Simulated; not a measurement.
# A Si vacancy in chalcopyrite ZnSiP2, 63 atoms, charge −4, part 2 of 2

PAW.

### 4 Elastic band between the two sites

in.yaml reads:

```yaml
crystal:
  lattice:
    - [10.704629, -0.000052, -0.000014]
    - [-0.000052, 10.704629, -0.000014]
    - [-0.000013, -0.000013, 10.445182]
  atoms:
    - { symbol: Zn, position: [0.000313, 0.000337, 0.001168] }
    - { symbol: Zn, position: [0.000235, 0.500964, 0.993664] }
    - { symbol: Zn, position: [0.500770, 0.998534, 0.007005] }
    - { symbol: Zn, position: [0.499670, 0.499615, 0.000619] }
    - { symbol: Zn, position: [0.001199, 0.251769, 0.253662] }
    - { symbol: Zn, position: [0.001197, 0.748642, 0.252121] }
    - { symbol: Zn, position: [0.510370, 0.262743, 0.259989] }
    - { symbol: Zn, position: [0.492505, 0.737847, 0.257863] }
    - { symbol: Zn, position: [0.252092, 0.999844, 0.749369] }
    - { symbol: Zn, position: [0.260860, 0.491328, 0.744361] }
    - { symbol: Zn, position: [0.748114, 0.997810, 0.749070] }
    - { symbol: Zn, position: [0.736090, 0.506741, 0.741259] }
    - { symbol: Zn, position: [0.259788, 0.260960, 0.511005] }
    - { symbol: Zn, position: [0.255341, 0.742825, 0.493285] }
    - { symbol: Zn, position: [0.741416, 0.258308, 0.492767] }
    - { symbol: Zn, position: [0.738306, 0.739356, 0.508863] }
    - { symbol: Si, position: [0.000171, 0.000305, 0.501003] }
    - { symbol: Si, position: [0.000111, 0.500189, 0.499934] }
    - { symbol: Si, position: [0.500488, 0.999952, 0.499837] }
    - { symbol: Si, position: [0.253092, 0.002282, 0.252999] }
    - { symbol: Si, position: [0.254054, 0.513331, 0.256721] }
    - { symbol: Si, position: [0.748934, 0.999753, 0.251526] }
    - { symbol: Si, position: [0.749716, 0.490535, 0.252668] }
    - { symbol: Si, position: [0.252676, 0.251743, 0.002999] }
    - { symbol: Si, position: [0.250675, 0.749531, 0.998443] }
    - { symbol: Si, position: [0.750579, 0.250708, 0.998890] }
    - { symbol: Si, position: [0.749024, 0.749093, 0.999513] }
    - { symbol: Si, position: [0.000279, 0.251617, 0.748178] }
    - { symbol: Si, position: [0.999063, 0.748408, 0.747563] }
    - { symbol: Si, position: [0.489883, 0.251151, 0.747202] }
    - { symbol: Si, position: [0.510163, 0.743545, 0.741937] }
    - { symbol: P, position: [0.133257, 0.125484, 0.127048] }
    - { symbol: P, position: [0.129877, 0.624822, 0.120869] }
    - { symbol: P, position: [0.632899, 0.127488, 0.127857] }
    - { symbol: P, position: [0.635221, 0.622559, 0.126861] }
    - { symbol: P, position: [0.119027, 0.126498, 0.623183] }
    - { symbol: P, position: [0.119689, 0.622617, 0.626088] }
    - { symbol: P, position: [0.616057, 0.125754, 0.625511] }
    - { symbol: P, position: [0.594587, 0.608464, 0.607899] }
    - { symbol: P, position: [0.366301, 0.377663, 0.129979] }
    - { symbol: P, position: [0.366974, 0.871967, 0.128311] }
    - { symbol: P, position: [0.872281, 0.374335, 0.120552] }
    - { symbol: P, position: [0.867142, 0.873927, 0.125754] }
    - { symbol: P, position: [0.377062, 0.122208, 0.376307] }
    - { symbol: P, position: [0.383786, 0.601587, 0.389485] }
    - { symbol: P, position: [0.872893, 0.117991, 0.377289] }
    - { symbol: P, position: [0.873303, 0.616581, 0.374899] }
    - { symbol: P, position: [0.128203, 0.384840, 0.376205] }
    - { symbol: P, position: [0.126402, 0.883812, 0.376234] }
    - { symbol: P, position: [0.619410, 0.403671, 0.386583] }
    - { symbol: P, position: [0.623305, 0.879413, 0.374176] }
    - { symbol: P, position: [0.127400, 0.366701, 0.873073] }
    - { symbol: P, position: [0.123665, 0.867130, 0.872954] }
    - { symbol: P, position: [0.622555, 0.364145, 0.872935] }
    - { symbol: P, position: [0.622248, 0.867737, 0.877025] }
    - { symbol: P, position: [0.403265, 0.385342, 0.617431] }
    - { symbol: P, position: [0.383772, 0.872984, 0.624632] }
    - { symbol: P, position: [0.879624, 0.375900, 0.625175] }
    - { symbol: P, position: [0.880015, 0.871674, 0.621181] }
    - { symbol: P, position: [0.375298, 0.128717, 0.881019] }
    - { symbol: P, position: [0.376742, 0.633992, 0.872585] }
    - { symbol: P, position: [0.875005, 0.131571, 0.873197] }
    - { symbol: P, position: [0.871012, 0.630980, 0.870486] }
  symmetry: { detect: false }
kpoints:
  mp_grid: { grid: [1, 1, 1], shift: [0.25, 0.25, 0.25] }
hamiltonian:
  xc: pbesol
total_charge: -4
scf:
  occupations: { method: fermi_dirac, width: 0.01 }
neb:
  images: 5
  f_tol: 0.06
  max_iterations: 90
  relax_end_points: true
  final_atoms:
    - { symbol: Zn, position: [0.000313, 0.000337, 0.001168] }
    - { symbol: Zn, position: [0.000235, 0.500964, 0.993664] }
    - { symbol: Zn, position: [0.500770, 0.998534, 0.007005] }
    - { symbol: Zn, position: [0.499670, 0.499615, 0.000619] }
    - { symbol: Zn, position: [0.001199, 0.251769, 0.253662] }
    - { symbol: Zn, position: [0.001197, 0.748642, 0.252121] }
    - { symbol: Zn, position: [0.510370, 0.262743, 0.259989] }
    - { symbol: Zn, position: [0.492505, 0.737847, 0.257863] }
    - { symbol: Zn, position: [0.252092, 0.999844, 0.749369] }
    - { symbol: Zn, position: [0.260860, 0.491328, 0.744361] }
    - { symbol: Zn, position: [0.748114, 0.997810, 0.749070] }
    - { symbol: Zn, position: [0.736090, 0.506741, 0.741259] }
    - { symbol: Zn, position: [0.259788, 0.260960, 0.511005] }
    - { symbol: Zn, position: [0.255341, 0.742825, 0.493285] }
    - { symbol: Zn, position: [0.741416, 0.258308, 0.492767] }
    - { symbol: Zn, position: [0.738306, 0.739356, 0.508863] }
    - { symbol: Si, position: [0.000171, 0.000305, 0.501003] }
    - { symbol: Si, position: [0.000111, 0.500189, 0.499934] }
    - { symbol: Si, position: [0.500488, 0.999952, 0.499837] }
    - { symbol: Si, position: [0.253092, 0.002282, 0.252999] }
    - { symbol: Si, position: [0.254054, 0.513331, 0.256721] }
    - { symbol: Si, position: [0.748934, 0.999753, 0.251526] }
    - { symbol: Si, position: [0.500000, 0.500000, 0.500000] }
    - { symbol: Si, position: [0.252676, 0.251743, 0.002999] }
    - { symbol: Si, position: [0.250675, 0.749531, 0.998443] }
    - { symbol: Si, position: [0.750579, 0.250708, 0.998890] }
    - { symbol: Si, position: [0.749024, 0.749093, 0.999513] }
    - { symbol: Si, position: [0.000279, 0.251617, 0.748178] }
    - { symbol: Si, position: [0.999063, 0.748408, 0.747563] }
    - { symbol: Si, position: [0.489883, 0.251151, 0.747202] }
    - { symbol: Si, position: [0.510163, 0.743545, 0.741937] }
    - { symbol: P, position: [0.133257, 0.125484, 0.127048] }
    - { symbol: P, position: [0.129877, 0.624822, 0.120869] }
    - { symbol: P, position: [0.632899, 0.127488, 0.127857] }
    - { symbol: P, position: [0.635221, 0.622559, 0.126861] }
    - { symbol: P, position: [0.119027, 0.126498, 0.623183] }
    - { symbol: P, position: [0.119689, 0.622617, 0.626088] }
    - { symbol: P, position: [0.616057, 0.125754, 0.625511] }
    - { symbol: P, position: [0.594587, 0.608464, 0.607899] }
    - { symbol: P, position: [0.366301, 0.377663, 0.129979] }
    - { symbol: P, position: [0.366974, 0.871967, 0.128311] }
    - { symbol: P, position: [0.872281, 0.374335, 0.120552] }
    - { symbol: P, position: [0.867142, 0.873927, 0.125754] }
    - { symbol: P, position: [0.377062, 0.122208, 0.376307] }
    - { symbol: P, position: [0.383786, 0.601587, 0.389485] }
    - { symbol: P, position: [0.872893, 0.117991, 0.377289] }
    - { symbol: P, position: [0.873303, 0.616581, 0.374899] }
    - { symbol: P, position: [0.128203, 0.384840, 0.376205] }
    - { symbol: P, position: [0.126402, 0.883812, 0.376234] }
    - { symbol: P, position: [0.619410, 0.403671, 0.386583] }
    - { symbol: P, position: [0.623305, 0.879413, 0.374176] }
    - { symbol: P, position: [0.127400, 0.366701, 0.873073] }
    - { symbol: P, position: [0.123665, 0.867130, 0.872954] }
    - { symbol: P, position: [0.622555, 0.364145, 0.872935] }
    - { symbol: P, position: [0.622248, 0.867737, 0.877025] }
    - { symbol: P, position: [0.403265, 0.385342, 0.617431] }
    - { symbol: P, position: [0.383772, 0.872984, 0.624632] }
    - { symbol: P, position: [0.879624, 0.375900, 0.625175] }
    - { symbol: P, position: [0.880015, 0.871674, 0.621181] }
    - { symbol: P, position: [0.375298, 0.128717, 0.881019] }
    - { symbol: P, position: [0.376742, 0.633992, 0.872585] }
    - { symbol: P, position: [0.875005, 0.131571, 0.873197] }
    - { symbol: P, position: [0.871012, 0.630980, 0.870486] }
```

The run is started by

```sh
$ dft run in.yaml --threads 8 --pin off --max-ram 118750MiB --runs-dir r --events-out ev --progress --plain --backend cuda --devices 0,
```

From the report of the run (the log itself wasn't saved):

| item | value |
| --- | --- |
| plane waves | 23319 |
| k points | 1 |
| bands | 271 |
| electrons | 416 |
| SCF iterations of the last step | 7 |
| free energy (eV) | -85483.4105 |
| E at zero smearing (eV) | -85483.4105 |
| Fermi energy (eV) | 7.677 |
| largest force (eV/Å) | 0.019 on atom 48 |

Wall time 83 s (1 × NVIDIA GB300 Max-Q with 8 threads of Arm Neoverse-V2, shared host); peak host memory 2.6 GiB.

The converged band, image by image:

| image | path (Å) | energy (eV) | Si23: x | y | z (Å) |
| --- | --- | --- | --- | --- | --- |
| 0 | 0.00 | 0.000 | 8.025 | 5.251 | 2.639 |
| 1 | 1.22 | 1.928 | 7.561 | 5.741 | 3.109 |
| 2 | 2.45 | 1.931 | 6.957 | 6.113 | 3.678 |
| 3 | 3.67 | 2.445 | 6.167 | 5.984 | 4.315 |
| 4 | 4.27 | 1.523 | 5.886 | 5.622 | 4.626 |
| 5 | 4.87 | 0.308 | 5.590 | 5.347 | 4.961 |
| 6 | 5.47 | 0.000 | 5.367 | 5.243 | 5.194 |

At the highest image the nearest atoms to Si23 are P45 at 2.31 Å, P39 at 2.33 Å, P50 at 2.37 Å, Zn8 at 2.86 Å, Zn16 at 2.91 Å.

The barrier read from these images is 2.44 eV, at the single k point (¼, ¼, ¼) in a cell of 63 atoms.

### 5 Single point with HSE06

in.yaml reads:

```yaml
crystal:
  lattice:
    - [10.704629, -0.000052, -0.000014]
    - [-0.000052, 10.704629, -0.000014]
    - [-0.000013, -0.000013, 10.445182]
  atoms:
    - { symbol: Zn, position: [0.998481, 0.999189, 0.001987] }
    - { symbol: Zn, position: [0.985660, 0.493996, 0.011526] }
    - { symbol: Zn, position: [0.497308, 0.996434, 0.995868] }
    - { symbol: Zn, position: [0.508770, 0.509341, 0.008093] }
    - { symbol: Zn, position: [0.999157, 0.250474, 0.250974] }
    - { symbol: Zn, position: [0.990588, 0.740824, 0.260466] }
    - { symbol: Zn, position: [0.514563, 0.252251, 0.252979] }
    - { symbol: Zn, position: [0.497627, 0.751171, 0.241081] }
    - { symbol: Zn, position: [0.250435, 0.999364, 0.750818] }
    - { symbol: Zn, position: [0.258005, 0.491072, 0.747207] }
    - { symbol: Zn, position: [0.750409, 0.999666, 0.745529] }
    - { symbol: Zn, position: [0.749211, 0.496720, 0.749410] }
    - { symbol: Zn, position: [0.259730, 0.259192, 0.508393] }
    - { symbol: Zn, position: [0.247765, 0.747159, 0.503167] }
    - { symbol: Zn, position: [0.746719, 0.251862, 0.489613] }
    - { symbol: Zn, position: [0.759671, 0.742569, 0.497266] }
    - { symbol: Si, position: [0.004570, 0.996765, 0.500801] }
    - { symbol: Si, position: [0.995881, 0.507681, 0.494332] }
    - { symbol: Si, position: [0.503484, 0.001736, 0.497306] }
    - { symbol: Si, position: [0.250765, 0.002639, 0.252165] }
    - { symbol: Si, position: [0.250839, 0.501243, 0.250773] }
    - { symbol: Si, position: [0.751389, 0.997511, 0.249385] }
    - { symbol: Si, position: [0.576103, 0.559005, 0.413122] }
    - { symbol: Si, position: [0.251235, 0.252476, 0.003019] }
    - { symbol: Si, position: [0.247033, 0.746424, 0.999984] }
    - { symbol: Si, position: [0.753986, 0.247824, 0.003529] }
    - { symbol: Si, position: [0.738462, 0.746810, 0.005830] }
    - { symbol: Si, position: [0.000170, 0.250569, 0.748699] }
    - { symbol: Si, position: [0.999112, 0.744934, 0.752442] }
    - { symbol: Si, position: [0.495352, 0.256093, 0.746942] }
    - { symbol: Si, position: [0.501678, 0.746941, 0.746074] }
    - { symbol: P, position: [0.132159, 0.125448, 0.126690] }
    - { symbol: P, position: [0.127854, 0.622387, 0.126441] }
    - { symbol: P, position: [0.632509, 0.117279, 0.119850] }
    - { symbol: P, position: [0.642226, 0.621799, 0.141353] }
    - { symbol: P, position: [0.120489, 0.126040, 0.623280] }
    - { symbol: P, position: [0.118787, 0.619376, 0.629652] }
    - { symbol: P, position: [0.617624, 0.128207, 0.624234] }
    - { symbol: P, position: [0.617807, 0.621739, 0.621916] }
    - { symbol: P, position: [0.371870, 0.375554, 0.127259] }
    - { symbol: P, position: [0.362283, 0.876751, 0.122339] }
    - { symbol: P, position: [0.849481, 0.370084, 0.146446] }
    - { symbol: P, position: [0.867038, 0.870432, 0.124693] }
    - { symbol: P, position: [0.378064, 0.122202, 0.374055] }
    - { symbol: P, position: [0.372774, 0.619326, 0.374953] }
    - { symbol: P, position: [0.877385, 0.112384, 0.377545] }
    - { symbol: P, position: [0.861033, 0.596749, 0.361983] }
    - { symbol: P, position: [0.126593, 0.382714, 0.378180] }
    - { symbol: P, position: [0.125808, 0.878823, 0.373494] }
    - { symbol: P, position: [0.676899, 0.381309, 0.325121] }
    - { symbol: P, position: [0.626015, 0.879406, 0.374796] }
    - { symbol: P, position: [0.121589, 0.369379, 0.878405] }
    - { symbol: P, position: [0.123114, 0.865940, 0.874925] }
    - { symbol: P, position: [0.624490, 0.365291, 0.878594] }
    - { symbol: P, position: [0.624696, 0.867932, 0.869593] }
    - { symbol: P, position: [0.401520, 0.386858, 0.615346] }
    - { symbol: P, position: [0.383655, 0.875488, 0.623037] }
    - { symbol: P, position: [0.883285, 0.374004, 0.621347] }
    - { symbol: P, position: [0.885601, 0.872295, 0.624914] }
    - { symbol: P, position: [0.374193, 0.134107, 0.875570] }
    - { symbol: P, position: [0.375236, 0.631259, 0.875060] }
    - { symbol: P, position: [0.875189, 0.130596, 0.872656] }
    - { symbol: P, position: [0.869172, 0.631960, 0.879429] }
  symmetry: { detect: false }
kpoints:
  mp_grid: { grid: [1, 1, 1], shift: [0.25, 0.25, 0.25] }
hamiltonian:
  xc: hse06
total_charge: -4
scf:
  occupations: { method: fermi_dirac, width: 0.01 }
output:
  forces: true
  eigenvalues: true
  populations: true
  charged_corrections: { epsilon: 11 }
  eigenstates: { kpoints: [[0.25, 0.25, 0.25]], e_range: [-6.0, 6.0], localisation: true }
```

The run is started by

```sh
$ dft run in.yaml --threads 8 --pin off --max-ram 118750MiB --runs-dir r --events-out ev --progress --plain --backend cuda --devices 0,
```

The log of this run was not kept. Its report gave:

| item | value |
| --- | --- |
| plane waves | 23319 |
| k points | 1 |
| bands | 271 |
| electrons | 416 |
| SCF iterations | 34 |
| outer exchange loops | 3 |
| free energy (eV) | -86831.9393 |
| E at zero smearing (eV) | -86831.9393 |
| Fermi energy (eV) | 7.807 |
| largest force (eV/Å) | 0.372 on atom 47 |
| monopole term (eV) | 2.798 |

It took 29 s on 1 × NVIDIA GB300 Max-Q with 8 threads of Arm Neoverse-V2, shared host; peak host memory 3.7 GiB.

At the single k point (¼, ¼, ¼) the filled levels end at 7.543 eV and the empty ones begin at 8.071 eV, a spacing of 0.53 eV. This point lies off Γ, so the spacing can exceed the gap by much.

Frontier states and how far they spread:

| level (eV) | spin | filling | atoms sharing it | main element | its share | largest atom |
| --- | --- | --- | --- | --- | --- | --- |
| 0.00 | both | 2.00 | 16.4 | P | 0.57 | P50 (0.15) |
| 0.53 | both | 0.00 | 13.6 | P | 0.56 | Si23 (0.18) |

### 6 Outcome

What follows sums up all 2 parts.

```
                   level        time  top filled to lowest empty (eV)
      PBEsol, relaxation   6 s (GPU)                             1.13
                   HSE06  26 s (GPU)                             1.82
HSE06, at the band's top  29 s (GPU)                             0.53
```

```
                   quantity                             value
                 relaxation  5 recorded steps, 1.87 eV gained
              largest shift                      0.37 Å (P39)
barrier forwards, backwards                     2.44, 2.44 eV
                       jump                      Si by 3.69 Å
            band iterations                                29
    top less start by HSE06                           3.09 eV
```

The relaxation lowers the energy by 1.87 eV; the largest shift is 0.37 Å (P39). The PBEsol barrier is 2.44 eV forwards and 2.44 eV back, about 95 times kT at 300 K, without charge corrections. The cell's size and k points aren't converged for it. The top is a first-order saddle. On the same two geometries HSE06 gives 3.09 eV. At the same k points, PBEsol gives a spacing 0.69 eV smaller than the 1.82 eV of HSE06. In a defect cell this spacing can involve defect levels, so it need not be the gap.
